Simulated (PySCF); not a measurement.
# C₃H₁₀OSi₂: NMR shifts, electronic excitations and K edges in gas and solvents, part 2 of 2

PySCF 2.14.0. Atoms count from 0. Earlier steps stand in the parts before.

## (8) Core excitations: BHandHLYP/def2-SVPD+aug-pcX-1+pcseg-1

The job: settings as JSON, then the geometry in Å.

```
{"job": {"kind": "xas", "xc": "BHandHLYP", "basis": {"default": "aug-pcX-1", "H": "pcseg-1", "Si": "def2-SVPD"}}, "charge": 0, "multiplicity": 1}
C      3.074877    -0.440786     0.293303
C      2.070122     0.235033     0.856668
O      0.847516     0.445318     0.333481
Si     0.232774    -0.128297    -1.129926
C     -1.531975     0.463165    -1.161941
Si    -2.418365     0.278995     0.495338
H      4.021696    -0.538874     0.825382
H      2.992162    -0.908510    -0.691909
H      2.173594     0.697412     1.844731
H      0.305343    -1.620850    -1.143750
H      1.050464     0.408871    -2.259192
H     -2.079094    -0.109868    -1.930389
H     -1.564584     1.523427    -1.463831
H     -3.893957     0.437476     0.304537
H     -1.951014     1.314090     1.461731
H     -2.164846    -1.077794     1.070400
```

Level: core-valence-separated TDA BHandHLYP/aug-pcX-1 H:pcseg-1 Si:def2-SVPD, K edges, non-relativistic, gas phase.

Output:

```text
coarse grid: 13792 points
cycle   1  E = -774.0857113903  dE =  3.902e-01  |g| = 6.012e-01  |ddm| = 4.186e+00
cycle   2  E = -774.0838917815  dE =  1.820e-03  |g| = 6.548e-01  |ddm| = 1.068e+00
cycle   3  E = -774.1574914276  dE = -7.360e-02  |g| = 8.472e-02  |ddm| = 5.564e-01
cycle   4  E = -774.1585168078  dE = -1.025e-03  |g| = 4.322e-02  |ddm| = 1.039e-01
cycle   5  E = -774.1589619327  dE = -4.451e-04  |g| = 8.005e-03  |ddm| = 4.329e-02
cycle   6  E = -774.1589766106  dE = -1.468e-05  |g| = 1.923e-03  |ddm| = 1.001e-02
cycle   7  E = -774.1589775339  dE = -9.234e-07  |g| = 4.205e-04  |ddm| = 2.155e-03
final grid: 122408 points
cycle   8  E = -774.2359991684  dE = -5.353e-05  |g| = 2.547e-03  |ddm| = 3.132e-02
cycle   9  E = -774.2359995750  dE = -4.065e-07  |g| = 1.845e-03  |ddm| = 5.131e-03
cycle  10  E = -774.2360004061  dE = -8.311e-07  |g| = 2.804e-04  |ddm| = 1.957e-03
cycle  11  E = -774.2360004227  dE = -1.656e-08  |g| = 1.175e-04  |ddm| = 3.768e-04
cycle  12  E = -774.2360004256  dE = -2.858e-09  |g| = 2.417e-05  |ddm| = 1.119e-04
cycle  13  E = -774.2360004257  dE = -1.098e-10  |g| = 1.204e-05  |ddm| = 3.493e-05
converged SCF energy = -774.2360004257

C K edge
   eV          f      from atoms
  283.020   0.05296   C0
  284.360   0.07257   C1
  285.081   0.00437   C4
  285.474   0.00931   C0
  285.568   0.02649   C4
  285.770   0.00985   C4
  285.847   0.02362   C0
  286.141   0.02894   C4
  286.481   0.01981   C4
  286.634   0.00394   C0
  286.653   0.00209   C4
  286.812   0.00154   C0
  286.858   0.00986   C4
  286.947   0.00704   C0
  287.094   0.00239   C0
  287.098   0.00265   C4

O K edge
   eV          f      from atoms
  533.303   0.01445   O2
  533.372   0.01139   O2
  534.307   0.00638   O2
  534.872   0.00061   O2
  534.988   0.00876   O2
  535.152   0.00093   O2
  535.599   0.00357   O2
  535.664   0.00281   O2
```

It took 22 s on 1 thread, shared host.

## (9) Side by side: NMR shifts

Shifts (ppm) of some atoms, chosen among heavy atoms and hydrogens apart, means over like atoms, with basis size and wall time:

```csv
run,C1,C0,H6,H11,O2,Si3,Si5,functions,time
PBE0/pcSseg-1 in acetonitrile,159.9,95.4,4.46,0.30,128.9,-12.2,-68.6,166,25 s
PBE0/pcSseg-1 in cyclohexane,158.8,94.8,4.35,0.11,124.0,-13.3,-69.0,166,18 s
```

The continuum's effect on the ground state:

```
     solvent      ε  polarisation energy (Eh)  μ (D)
 cyclohexane   2.02                   -0.0017   1.14
acetonitrile  35.69                   -0.0050   1.42
```

## (10) Side by side: electronic excitations

Excitations and ground-state properties, with basis size and wall time:

```
                            run  lowest singlet (eV)  brightest (eV)      f  gap (eV)  α (Å³)  μ (D)  functions  time
                B3LYP/def2-SVPD                 5.97            6.80  0.271      6.78   14.24   1.00        211  32 s
B3LYP/def2-SVPD in acetonitrile                 6.07            6.72  0.283      6.96   19.15   1.47        211  30 s
 B3LYP/def2-SVPD in cyclohexane                 6.00            6.68  0.368      6.86   15.94   1.16        211  29 s
```

The continuum's effect on the ground state:

```csv
solvent,ε,polarisation energy (Eh),μ (D)
cyclohexane,2.02,-0.0016,1.16
acetonitrile,35.69,-0.0045,1.47
```

## (11) What came out

The summary covers parts 1 to 2.

```
                                                                            quantity                                                  value
                                                                         point group                                                     C1
                                                rotational constants (main isotopes)                                   4.87, 1.12, 0.96 GHz
                                ¹³C shifts against TMS (PBE0/pcSseg-1, acetonitrile)                                 159.9, 95.4, -11.7 ppm
¹H shifts against TMS (PBE0/pcSseg-1, acetonitrile, means over atoms taken as alike)                 6.70, 5.02, 4.54, 4.46, 3.91, 0.30 ppm
                                ¹⁷O shifts against H2O (PBE0/pcSseg-1, acetonitrile)                                              128.9 ppm
                               ²⁹Si shifts against TMS (PBE0/pcSseg-1, acetonitrile)                                       -12.2, -68.6 ppm
                                                    lowest singlet (B3LYP/def2-SVPD)                            5.97 eV (208 nm), f = 0.005
                                            brightest single state of those computed                            state 4, 6.80 eV, f = 0.271
                                                                            C K edge  first line 283.02 eV, strongest 284.36 eV (f = 0.073)
                                                                            O K edge  first line 533.30 eV, strongest 533.30 eV (f = 0.014)
                                                            range of the shift of O2                                     124.0 to 128.9 ppm
                                                         range of the lowest singlet                                        5.97 to 6.07 eV
```

In words: Relaxing lowered the energy by 0.151 eV in 14 steps; the close pair that moved most is O2–Si3, from 1.631 to 1.688 Å. No frequency check was run at this level, so the end point may be a saddle. C1 (alkene carbon bearing oxygen) lies farthest downfield among carbon, at 159.9 ppm; an sp2 carbon further deshielded by the attached heteroatom. The most deshielded hydrogen is H8 (hydrogen on an alkene carbon bearing oxygen), at 6.70 ppm: attached to an sp2 carbon and in the plane of the double bond. At PBE0/pcSseg-1: The largest span, 192 ppm, is at C1, where the paramagnetic term is -221 ppm. The first singlet state (HOMO→LUMO+1 0.95) lies at 5.97 eV and is weak; of the 6 states computed, the strongest absorption comes from state 4 at 6.80 eV. States above −ε(HOMO) lie where TDDFT describes them poorly and they hang on the basis; the brightest is among them. At the C edge the strongest single line lifts a 1s electron of C1 into several orbitals, led by LUMO+3 (weight 0.48), 1.3 eV above the first line. At the O edge the strongest single line lifts a 1s electron of O2 into several orbitals, led by LUMO+3 (weight 0.53), and it is the first line. Absolute edge energies from this method are off by several eV; spacings are better. In ppm, O2 moves most: its shift spreads over 4.9 ppm, from 124.0 (PBE0/pcSseg-1 in cyclohexane) to 128.9 (PBE0/pcSseg-1 in acetonitrile). Most of that comes from the computed reference, not from the atom's own shielding. The continuum holds electrostatics alone: no hydrogen bonds to the solvent, and the gas-phase geometry is kept.
